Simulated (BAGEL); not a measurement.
**CH3ClGeO (SMILES C[O][Ge][Cl]): HF/6-31G(d) (density fitting with qzvpp-jkfit, spherical functions)**

Aim: the energy change on altering one bond length of CH3ClGeO at HF/6-31G* (density fitting with qzvpp-jkfit, spherical functions), from 2 runs. 

The calculation is run with BAGEL 1.2.2.

7 further runs of the same task are left out: 4 that didn't finish, 3 set aside as unsound or not needed. Runs told in other sessions of the task aren't counted.

### 1 The structure to begin with

CH3ClGeO: 7 atoms, total charge 0, spin state singlet. As SMILES, `C[O][Ge][Cl]`. Geometry: relaxed at PBE0-D4/def2-TZVP. This is one conformer, not always the lowest.

Bond lengths: C1–O2 1.410 Å, O2–Ge3 1.762 Å, Ge3–Cl4 2.215 Å, C1–H5 1.093 Å, C1–H6 1.093 Å, C1–H7 1.093 Å. Angles: C1–O2–Ge3 132.6°, O2–Ge3–Cl4 101.4°, O2–C1–H5 109.0°, O2–C1–H6 112.0°, O2–C1–H7 109.0°, H5–C1–H6 109.1°, H5–C1–H7 108.5°, H6–C1–H7 109.1°.

### 2 The energy at HF/6-31G(d) (density fitting with qzvpp-jkfit, spherical functions)

The input, job.json:

```json
{ "bagel" : [

{
  "title" : "molecule",
  "basis" : "6-31gs.json",
  "df_basis" : "qzvpp-jkfit",
  "angstrom" : "true",
  "geometry" : [
    { "atom" : "C", "xyz" : [       0.468700,       0.718500,       0.017500 ] },
    { "atom" : "O", "xyz" : [       0.565100,      -0.523300,       0.678800 ] },
    { "atom" : "Ge", "xyz" : [      -0.402500,      -1.994100,       0.600000 ] },
    { "atom" : "Cl", "xyz" : [      -1.938300,      -1.427200,      -0.891800 ] },
    { "atom" : "H", "xyz" : [       0.355300,       1.510300,       0.762500 ] },
    { "atom" : "H", "xyz" : [      -0.378700,       0.750900,      -0.671800 ] },
    { "atom" : "H", "xyz" : [       1.391600,       0.896800,      -0.540700 ] }
  ]
},

{ "title" : "hf" },

{ "title" : "print", "file" : "orbitals.molden", "orbitals" : "true" }

]}
```

The basis set 6-31G* is read from a file made from the Basis Set Exchange's data (not shown).

The run is started by

```bash
$ BAGEL_NUM_THREADS=1 BAGEL job.json > job.out
```

Log:

```text
* using 1 threads per process

  ===============================================================
  ===============================================================

  *** Geometry ***

  { "atom" : "C", "xyz" : [      0.885715,      1.357768,      0.033070 ] },
  { "atom" : "O", "xyz" : [      1.067884,     -0.988894,      1.282746 ] },
  { "atom" : "Ge", "xyz" : [     -0.760615,     -3.768303,      1.133836 ] },
  { "atom" : "Cl", "xyz" : [     -3.662856,     -2.697017,     -1.685258 ] },
  { "atom" : "H", "xyz" : [      0.671420,      2.854053,      1.440916 ] },
  { "atom" : "H", "xyz" : [     -0.715639,      1.418995,     -1.269518 ] },
  { "atom" : "H", "xyz" : [      2.629743,      1.694706,     -1.021775 ] },

  Number of auxiliary basis functions:      600

  Since a DF basis is specified, we compute 2- and 3-index integrals:
    o Being stored without compression. Storage requirement is 0.034 GB

  Number of basis functions:       84
  Number of electrons      :       66

    * METHOD: MOLECULE                             0.36

  *** RHF ***

  === Nuclear Repulsion ===
   337.7652627443

      * DIIS with orbital gradients will be used.

  === RHF iteration (6-31gs.json) ===
      0      -2648.89980877          0.01677314           0.11
      1      -2648.98762573          0.01439698           0.11
      2      -2649.08475645          0.00132249           0.11
      3      -2649.08661104          0.00039903           0.11
      4      -2649.08685224          0.00011375           0.11
      5      -2649.08688112          0.00003424           0.11
      6      -2649.08688389          0.00001273           0.11
      7      -2649.08688407          0.00000454           0.11
      8      -2649.08688410          0.00000206           0.11
      9      -2649.08688410          0.00000067           0.11
     10      -2649.08688411          0.00000020           0.11
     11      -2649.08688411          0.00000008           0.11
     12      -2649.08688411          0.00000004           0.11
     13      -2649.08688411          0.00000001           0.11
     14      -2649.08688411          0.00000001           0.11
    * SCF iteration converged.

    * Permanent dipole moment:
           (   -0.460296,    -0.124188,    -0.308949) a.u.

    * METHOD: HF                                   1.90

    * METHOD: PRINT                                0.01

  ===============================================================
```

It took 2.4 s on 1 thread of Arm Neoverse V2, shared host; peak memory 0.16 GiB.

### 3 The distorted shape, same level

The input, calc.json:

```json
{ "bagel": [

{
  "title": "molecule",
  "basis": "6-31gs.json",
  "df_basis": "qzvpp-jkfit",
  "angstrom": "true",
  "geometry": [
    { "atom": "C", "xyz": [       1.485565,       0.679621,       0.844648 ] },
    { "atom": "O", "xyz": [       1.581965,      -0.562179,       1.505948 ] },
    { "atom": "Ge", "xyz": [       0.614365,      -2.032979,       1.427148 ] },
    { "atom": "Cl", "xyz": [      -0.921435,      -1.466079,      -0.064652 ] },
    { "atom": "H", "xyz": [       1.372165,       1.471421,       1.589648 ] },
    { "atom": "H", "xyz": [      -0.378700,       0.750900,      -0.671800 ] },
    { "atom": "H", "xyz": [       2.408465,       0.857921,       0.286448 ] }
  ]
},

{ "title": "hf" },

{ "title": "print", "file": "orbitals.molden", "orbitals": "true" }

]}
```

The basis set 6-31G* is read from a file made from the Basis Set Exchange's data (not shown).

The run is started by

```bash
$ BAGEL_NUM_THREADS=1 BAGEL calc.json > calc.out
```

Log:

```text
* using 1 threads per process

  ===============================================================
  ===============================================================

  *** Geometry ***

  { "atom" : "C", "xyz" : [      2.807311,      1.284298,      1.596153 ] },
  { "atom" : "O", "xyz" : [      2.989481,     -1.062364,      2.845829 ] },
  { "atom" : "Ge", "xyz" : [      1.160982,     -3.841774,      2.696919 ] },
  { "atom" : "Cl", "xyz" : [     -1.741260,     -2.770488,     -0.122175 ] },
  { "atom" : "H", "xyz" : [      2.593016,      2.780583,      3.003999 ] },
  { "atom" : "H", "xyz" : [     -0.715639,      1.418995,     -1.269518 ] },
  { "atom" : "H", "xyz" : [      4.551339,      1.621236,      0.541308 ] },

  Number of auxiliary basis functions:      600

  Since a DF basis is specified, we compute 2- and 3-index integrals:
    o Being stored without compression. Storage requirement is 0.034 GB

  Number of basis functions:       84
  Number of electrons      :       66

    * METHOD: MOLECULE                             0.36

  *** RHF ***

  === Nuclear Repulsion ===
   334.7671939982

      * DIIS with orbital gradients will be used.

  === RHF iteration (6-31gs.json) ===
      0      -2648.66875158          0.01679933           0.12
      1      -2648.72792455          0.01677778           0.11
      2      -2648.86284472          0.00155045           0.11
      3      -2648.86608476          0.00073336           0.11
      4      -2648.86679970          0.00023592           0.12
      5      -2648.86693083          0.00014890           0.11
      6      -2648.86696020          0.00005315           0.12
      7      -2648.86696798          0.00001200           0.11
      8      -2648.86696819          0.00000492           0.12
      9      -2648.86696821          0.00000225           0.12
     10      -2648.86696822          0.00000079           0.12
     11      -2648.86696822          0.00000030           0.12
     12      -2648.86696822          0.00000010           0.11
     13      -2648.86696822          0.00000004           0.12
     14      -2648.86696822          0.00000001           0.12
     15      -2648.86696822          0.00000001           0.12
    * SCF iteration converged.

    * Permanent dipole moment:
           (   -0.808614,     0.161996,    -0.720329) a.u.

    * METHOD: HF                                   2.14

    * METHOD: PRINT                                0.01

  ===============================================================
```

Wall time 2.7 s (1 thread of Arm Neoverse V2, shared host); peak memory 0.16 GiB.

### 4 Outcome

Level: HF/6-31G* (density fitting with qzvpp-jkfit, spherical functions).

| quantity | value |
| --- | --- |
| first shape: total energy | -2649.08688 Eh |
| first shape: dipole moment | 1.44 D |
| first shape: HOMO energy | -10.42 eV |
| first shape: LUMO energy | 0.72 eV |
| first shape: HOMO–LUMO gap | 11.14 eV |
| distorted shape: total energy | -2648.86697 Eh |
| distorted shape: dipole moment | 2.78 D |
| distorted shape: HOMO energy | -8.14 eV |
| distorted shape: LUMO energy | 0.52 eV |
| distorted shape: HOMO–LUMO gap | 8.66 eV |
| energy change with the C1–H6 bond stretched from 1.093 to 2.404 Å | 5.984 eV |

One bond (distorted shape) is far stretched, which a spin-restricted single reference describes badly; a broken-symmetry solution may lie lower. With the C1–H6 bond stretched from 1.093 to 2.404 Å the energy rises by 5.98 eV (138 kcal/mol). The first shape isn't relaxed at this level, so the change isn't measured from a minimum. A restricted reference can't describe the breaking bond well at this length.
